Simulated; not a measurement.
# AcP (zincblende): the equilibrium volume, part 2 of 2

Aim: the volume at which the pressure of AcP (zincblende) vanishes. The start comes from a prototype table, not from a measured structure.

unnamed code; DFT HSE06, scalar-relativistic, plane waves, PAW (the target; the first runs use scalar-relativistic PBE).

## Step 8: Next volume: 40.316 Å³/atom

Contents of input.yaml:

```yaml
crystal:
  lattice:
    - [0.0, 3.428936736, 3.428936736]
    - [3.428936736, 0.0, 3.428936736]
    - [3.428936736, 3.428936736, 0.0]
  atoms:
    - { symbol: Ac, position: [0.0, 0.0, 0.0] }
    - { symbol: P, position: [0.25, 0.25, 0.25] }
basis:
  ecutwfc: 600
  ecutrho_ratio: 5
kpoints:
  mp_grid: { grid: [4, 4, 4] }
hamiltonian:
  xc: hse06
scf:
  occupations: { method: gaussian, width: 0.05 }
output:
  forces: true
  stress: true
  eigenvalues: true
```

Run with:

```bash
$ dft run input.yaml --threads 4 --pin off --max-ram 6144MiB --backend cpu --events-out ev --progress --plain --runs-dir out
```

What it wrote:

```text
Warning: output.stress: scf.convergence.dr2_threshold = 1e-7 eV (the SCF's general default) is looser than the 2e-10 eV advised for a printed stress (1e-10 eV for each atom of the cell: 2). What an SCF threshold leaves in a stress goes as its square root, and in the free energy as the threshold itself, and one threshold admits the most on a small cell: of the crystals measured, under no hybrid functional and no lock of the moments, on runs that ended without the residual-converged pass, on stresses that held no estimate of that error, the worst erred by over 100 MPa in a component at 1e-7 eV an atom and by under 5 at 1e-10. Set scf.convergence.dr2_threshold to 2e-10 eV or tighter. The threshold is an SCF's pass mark: one that does not reach it within its budget of iterations ends unconverged, or closes short of it on a stop that the run arms, and scf.convergence.dr2_threshold's page says what that costs each kind of run
Warning: output.stress: scf.exx.energy_threshold = 1e-6 eV is looser than the 2e-8 eV advised for a stress under a hybrid functional (1e-8 eV for each atom of the cell: 2). Every SCF of the exchange loop can meet its threshold on dr2 while the loop round them stops early: no threshold on dr2 bounds what that leaves in the stress. Set scf.exx.energy_threshold to 2e-8 eV or tighter. The threshold is the loop's pass mark: a loop that does not reach it within its budget of cycles ends unconverged, and scf.exx.energy_threshold's page has the law
Warning: RAYON_NUM_THREADS=4 ignored (pool sized by the plan → 4); use --threads N
Engine: dft, aarch64-unknown-linux-gnu
Pseudopotentials: kind: paw
Pseudopotential: Ac, paw, valence charge 21, recommended cutoff 590 eV (normal), Ac.paw
Pseudopotential: P, paw, valence charge 5, recommended cutoff 420 eV (normal), P.paw
Functional definition: HSE06
  parameter a = 0.25
  parameter omega = 0.11/bohr
  exchange = pbe_x - a*pbe_x_sr(omega) + a*exact_x_sr(omega)
  correlation = pbe_c
Crystal: 2 atoms, lattice volume = 80.632 Å³
Basis set: ecut = 600 eV, 2733 PW (Γ), exchange–correlation on 90×90×90 points (8 copies of the dense FFT grid, shifted against one another)
Bands: 17, of which v1, the nominal top of the filled ones, is band 13 counted from 1 (12 counted from 0)
Symmetry: 24 space group operations
Space group: F-43m (ITA 216), of the structure as read, at distance tolerance 4.3e-5 Å
k-points: 8 of 64 (time reversal used)
Non-local potential: Ac, projectors of the file, l = 0: 3, l = 1: 3, l = 2: 3, l = 3: 3
Non-local potential: P, projectors of the file, l = 0: 2, l = 1: 2, l = 2: 2
PAW form: soft (Blöchl's): semilocal exchange-correlation on the pseudo side does not see the compensation charge
PAW frozen core: Ac, regenerated for the run's functional, and the local potential with it (the file was generated under x = pbe(κ = 0.804, μ = 0.2195149727645171), c = pbe(β = 0.06672455060314922))
PAW frozen core: P, regenerated for the run's functional, and the local potential with it (the file was generated under x = pbe(κ = 0.804, μ = 0.2195149727645171), c = pbe(β = 0.06672455060314922))
PAW one-centre angular grid: Ac, 590 points (default); XC on 64 Gauss nodes
PAW one-centre angular grid: P, 110 points (default); XC on 64 Gauss nodes
Initial density: superposition of atomic densities (chi_scale 0.1, normalization cell, long waves kept (reshape's long-wave potential 0.00 eV rms))
Initial wavefunctions: pseudopotential atomic-orbital guess
Functional: x = pbe(κ = 0.804, μ = 0.2195149727645171), c = pbe(β = 0.06672455060314922), warm-up for x = pbe(κ = 0.804, μ = 0.2195149727645171) + 0.25 (exact − pbe) at short range (hse, ω = 0.20786987370883472 Å⁻¹), c = pbe(β = 0.06672455060314922); HSE06 as pw.x's `hse` composes it (authors' and Libxc's form: `xc: wpbeh`)
SCF iter   1: F=—  HF=-16792.662985 eV  |F-HF|=—  |Δ(HF+E_count)|=         —  Δρ=2.91e-2  dr2=1.78e0  ethr=1.00e-1  ⟨swp⟩=7.4  Hψ=380  notcnv=0
preconditioner: auto → none  [insulator: Δε(μ)=2.054 eV  Ē_g=11.520 eV  σ=0.050 eV  W_gap=1.00  n_scr=14 (ndim 8)  ℏωp=15.5 eV  f_vac=0.000  D(μ)=0.00/eV (n_scr^D=0)]
SCF iter   2: F=—  HF=-16792.464819 eV  |F-HF|=—  |Δ(HF+E_count)|=   1.98e-1  Δρ=1.62e-2  dr2=3.05e-1  ethr=6.83e-3  ⟨swp⟩=6.5  Hψ=448  notcnv=0  defer=6
SCF iter   3: F=—  HF=-16792.410016 eV  |F-HF|=—  |Δ(HF+E_count)|=   5.48e-2  Δρ=6.44e-3  dr2=4.93e-2  ethr=1.17e-3  ⟨swp⟩=5.0  Hψ=386  notcnv=0  defer=2
SCF iter   4: F=—  HF=-16792.410939 eV  |F-HF|=—  |Δ(HF+E_count)|=   9.23e-4  Δρ=2.28e-3  dr2=6.78e-3  ethr=1.90e-4  ⟨swp⟩=3.6  Hψ=302  notcnv=0  defer=2
iter 5 solved again at ethr=8.30e-7 eV; its pass at ethr=2.61e-5 eV (dr2=2.16e-4 eV) is discarded
SCF iter   5: F=—  HF=-16792.412115 eV  |F-HF|=—  |Δ(HF+E_count)|=   1.18e-3  Δρ=5.01e-4  dr2=2.14e-4  ethr=8.30e-7  ⟨swp⟩=4.5  Hψ=654  notcnv=0  defer=1
SCF iter   6: F=-16792.412237 eV  HF=-16792.412235 eV  |F-HF|=2.03e-6  |Δ(HF+E_count)|=   1.20e-4  Δρ=7.00e-5  dr2=6.75e-6  ethr=8.23e-7  ⟨swp⟩=3.1  Hψ=272  notcnv=0  defer=1
SCF 1 stopped early in 6 iterations: F = -16792.412237 eV  dr2 = 6.75e-6
Initial density: handed on by an earlier stage of this run
Initial wavefunctions: those handed on with the density
Functional: x = pbe(κ = 0.804, μ = 0.2195149727645171) + 0.25 (exact − pbe) at short range (hse, ω = 0.20786987370883472 Å⁻¹), c = pbe(β = 0.06672455060314922); HSE06 as pw.x's `hse` composes it (authors' and Libxc's form: `xc: wpbeh`)
Exchange kernel: α = 0.2500, screened, ω = 0.2079 Å⁻¹, Wigner–Seitz truncation, v(0) = 1042.9738 eV·Å³, q-mesh 4×4×4, nearest image of the exchange supercell L = 19.40 Å, pair-density grid 24×24×24, without the augmentation charges, whose exchange is taken in its separable form by FFT convolution over the k-point mesh (sized by the pseudopotential files, 32×32×32 at the most), smooth part of the exact exchange by density-matrix convolution
Frozen-core exchange: fock
SCF iter   1: F=—  HF=-16794.798197 eV  |F-HF|=—  |Δ(HF+E_count)|=         —  Δρ=2.88e-3  dr2=1.34e-2  ethr=2.60e-7  ⟨swp⟩=12.2  Hψ=881  notcnv=0
preconditioner: auto → none  [insulator: Δε(μ)=1.999 eV  Ē_g=12.516 eV  σ=0.050 eV  W_gap=1.00  n_scr=14 (ndim 8)  ℏωp=15.5 eV  f_vac=0.070  D(μ)=0.00/eV (n_scr^D=0)]
SCF iter   2: F=—  HF=-16794.794043 eV  |F-HF|=—  |Δ(HF+E_count)|=   4.15e-3  Δρ=9.81e-4  dr2=9.82e-4  ethr=2.60e-7  ⟨swp⟩=5.6  Hψ=495  notcnv=0
SCF iter   3: F=—  HF=-16794.800365 eV  |F-HF|=—  |Δ(HF+E_count)|=   6.32e-3  Δρ=4.90e-4  dr2=3.50e-4  ethr=2.60e-7  ⟨swp⟩=5.9  Hψ=477  notcnv=0
SCF iter   4: F=—  HF=-16794.800248 eV  |F-HF|=—  |Δ(HF+E_count)|=   1.16e-4  Δρ=9.15e-5  dr2=1.78e-5  ethr=2.60e-7  ⟨swp⟩=4.0  Hψ=321  notcnv=0
SCF iter   5: F=-16794.800401 eV  HF=-16794.800402 eV  |F-HF|=1.41e-6  |Δ(HF+E_count)|=   1.54e-4  Δρ=5.07e-5  dr2=2.70e-6  ethr=9.21e-9  ⟨swp⟩=6.0  Hψ=506  notcnv=0
SCF 2 stopped early in 5 iterations: F = -16794.800401 eV  dr2 = 2.70e-6
hybrid outer 1: dexx = +7.551e-3 eV, tail = 1.26e-5 eV
Exchange kernel: α = 0.2500, screened, ω = 0.2079 Å⁻¹, Wigner–Seitz truncation, v(0) = 1042.9738 eV·Å³, q-mesh 4×4×4, nearest image of the exchange supercell L = 19.40 Å, pair-density grid 24×24×24, without the augmentation charges, whose exchange is taken in its separable form by FFT convolution over the k-point mesh (sized by the pseudopotential files, 32×32×32 at the most), smooth part of the exact exchange by density-matrix convolution
Frozen-core exchange: fock
SCF iter   1: F=—  HF=-16794.800440 eV  |F-HF|=—  |Δ(HF+E_count)|=         —  Δρ=1.66e-5  dr2=4.75e-7  ethr=2.41e-7  ⟨swp⟩=7.9  Hψ=397  notcnv=0
preconditioner: auto → none  [insulator: Δε(μ)=2.000 eV  Ē_g=12.521 eV  σ=0.050 eV  W_gap=1.00  n_scr=14 (ndim 8)  ℏωp=15.5 eV  f_vac=0.080  D(μ)=0.00/eV (n_scr^D=0)]
SCF iter   2: F=—  HF=-16794.800440 eV  |F-HF|=—  |Δ(HF+E_count)|=   6.95e-8  Δρ=7.86e-6  dr2=6.15e-8  ethr=1.73e-9  ⟨swp⟩=4.1  Hψ=299  notcnv=0
SCF iter   3: F=—  HF=-16794.800440 eV  |F-HF|=—  |Δ(HF+E_count)|=   2.08e-7  Δρ=3.25e-6  dr2=1.92e-8  ethr=1.14e-10  ⟨swp⟩=5.5  Hψ=474  notcnv=0  defer=4
SCF iter   4: F=-16794.800440 eV  HF=-16794.800440 eV  |F-HF|=8.22e-10  |Δ(HF+E_count)|=   6.21e-9  Δρ=7.12e-7  dr2=1.83e-9  ethr=6.59e-11  ⟨swp⟩=3.1  Hψ=286  notcnv=0  defer=1
SCF 3 converged in 4 iterations: F = -16794.800440 eV  dr2 = 1.83e-9
  Residual-converged pass: ⟨swp⟩=3.6  Hψ=347  notcnv=0  max |occ|·‖R‖ = 2.4e-6 eV (tolerance 2.4e-6 eV)  dr2=1.80e-9  dr2_onsite=1.86e-11  max |Δocc| = 1.5e-182
hybrid outer 2: dexx = +2.595e-7 eV, tail = 4.24e-9 eV, Δε = 2.42e-3 eV (about 6.66e-5 eV left of the loop's levels)
hybrid SCF converged: 2 outer / 9 inner (+6 warm-up), last move |dexx| = 2.59e-7 eV, tail = 4.24e-9 eV
Stability not checked: this state was not tested for a lower state beside it, because the functional holds exact exchange (a hybrid, or Hartree-Fock), whose exchange loop this test does not read (fock_operator; see scf.lower_state_search)
Free energy (F): -16794.800440 eV
Frozen-core exchange: fock
Harris-Foulkes:  -16794.800440 eV  (|F-HF|=8.22e-10)
Internal energy: -16794.800440 eV  (E = F + TS)
E sigma→0 (E₀):  -16794.800440 eV
Fermi energy:    7.552000 eV
--- Per-component energies (eV) ---
  E_band       = -782.149755
  E_kinetic    = 465.015426
  E_local      = -4066.703815  (includes V_loc(G=0)·N_el)
  E_nonlocal   = 661.607849
  E_hartree    = 1467.741669
  E_xc         = -534.388529
  E_vxc        = -226.494096  (∫ρ·V_xc dr)
  E_exx        = -67.836990  (= α·E_x^exact, valence–valence)
  E_paw        = -12299.758069  (= ΣΔE_a)
  E_vpaw       = -415.384522  (= ΣTr[D̂ρ^β])
  E_aug_tail   = 0.000646  (compensation charges beyond the density's cutoff)
  E_ewald      = -2419.882476
  E_core_change = -0.596151  (= ΣΔE_core)
  E_smearing   = -0.000000  (= −TS)
  E_closure    = -0.000001  (closes the sum)
  Σ components = -16794.800440   (vs F -16794.800440, Δ=3.64e-12)
--- Forces (eV/Å), atoms counted from 1 ---
  atom   1  Ac     0.00000000    -0.00000000    -0.00000000
  atom   2  P     -0.00000000     0.00000000     0.00000000
  max |Σ_I F_I| component: 1.94e-16 eV/Å
--- Stress (GPa, compression-positive) ---
       -0.007993      -0.000000      -0.000000
        0.000000      -0.007993       0.000000
       -0.000000       0.000000      -0.007993
  P = ⅓ Tr σ = -0.0080 GPa (-0.080 kbar)
--- Band table (eV; the first three rows and the last of 8) ---
  k-point 0: bands = ["-69.8987", "-69.8987", "-69.8932", "-69.8932", "-69.8932", "-29.9122", "-8.5102", "-8.5102", "-8.5102", "-2.9545", "5.2116", "5.2116", "5.2116", "8.5509", "10.7421", "10.7421", "12.5356"]
  k-point 1: bands = ["-69.8987", "-69.8987", "-69.8933", "-69.8932", "-69.8932", "-29.9073", "-8.7706", "-8.5391", "-8.5391", "-2.5231", "4.9537", "5.4526", "5.4526", "9.9307", "10.4034", "10.4034", "12.2772"]
  k-point 2: bands = ["-69.8988", "-69.8988", "-69.8933", "-69.8932", "-69.8932", "-29.9024", "-9.0008", "-8.5675", "-8.5675", "-2.1574", "5.2361", "5.6563", "5.6563", "10.3739", "10.8655", "11.0896", "11.0896"]
  k-point 7: bands = ["-69.8988", "-69.8988", "-69.8933", "-69.8933", "-69.8933", "-29.8991", "-8.9675", "-8.7157", "-8.6553", "-1.8443", "5.1547", "5.4122", "6.5509", "8.7284", "10.2564", "11.8146", "11.9891"]
```

Run time: 84 s. Hardware: 4 threads of an Arm CPU, shared host; peak memory 4.3 GiB.

In short: volume 40.316 Å³/atom, pressure -0.01 GPa, gap on the mesh 2.00 eV.

## Step 9: The way to zero pressure

```
step  level   mesh  relaxed  volume (Å³/atom)  pressure (GPa)
   2    PBE  6×6×6  nothing            47.825           -5.15
   3    PBE  6×6×6  nothing            46.184           -4.36
   4    PBE  6×6×6  nothing            43.874           -2.95
   5    PBE  6×6×6  nothing            41.681           -1.20
   6    PBE  6×6×6  nothing            40.478           -0.03
   7  HSE06  4×4×4  nothing            40.478           -0.18
   8  HSE06  4×4×4  nothing            40.316           -0.01
```

The cell before and after:

| cell as typed | before | after | change |
| --- | --- | --- | --- |
| a (Å) | 5.133 | 4.849 | -5.5 % |
| b (Å) | 5.133 | 4.849 | -5.5 % |
| c (Å) | 5.133 | 4.849 | -5.5 % |
| volume (Å³/atom) | 47.825 | 40.316 | -15.7 % |
| shortest distance (Å) | 3.144 | 2.970 | -5.5 % |
| space group | F-43m | F-43m | same |

## Step 10: Summary of results

What follows sums up all 2 parts. Changes of volume or cell count from the first structure of part 1.

```
         quantity                                                                      value
           volume                                                             40.316 Å³/atom
         pressure                                                                  -0.01 GPa
conventional cell  a = 6.858 Å, b = 6.858 Å, c = 6.858 Å, α = 90.00°, β = 90.00°, γ = 90.00°
  gap on the mesh                                                                    2.00 eV
```

In words: Over the 7 runs shown the cell moved from 47.82 to 40.32 Å³/atom, a change of -15.7 %, where the pressure is zero within 0.01 GPa. Spin–orbit coupling is left out, though the cell holds Ac; in elements this heavy it can shift levels and gaps by tenths of an eV. The program warned that the SCF threshold is loose for the stress of this hybrid run.
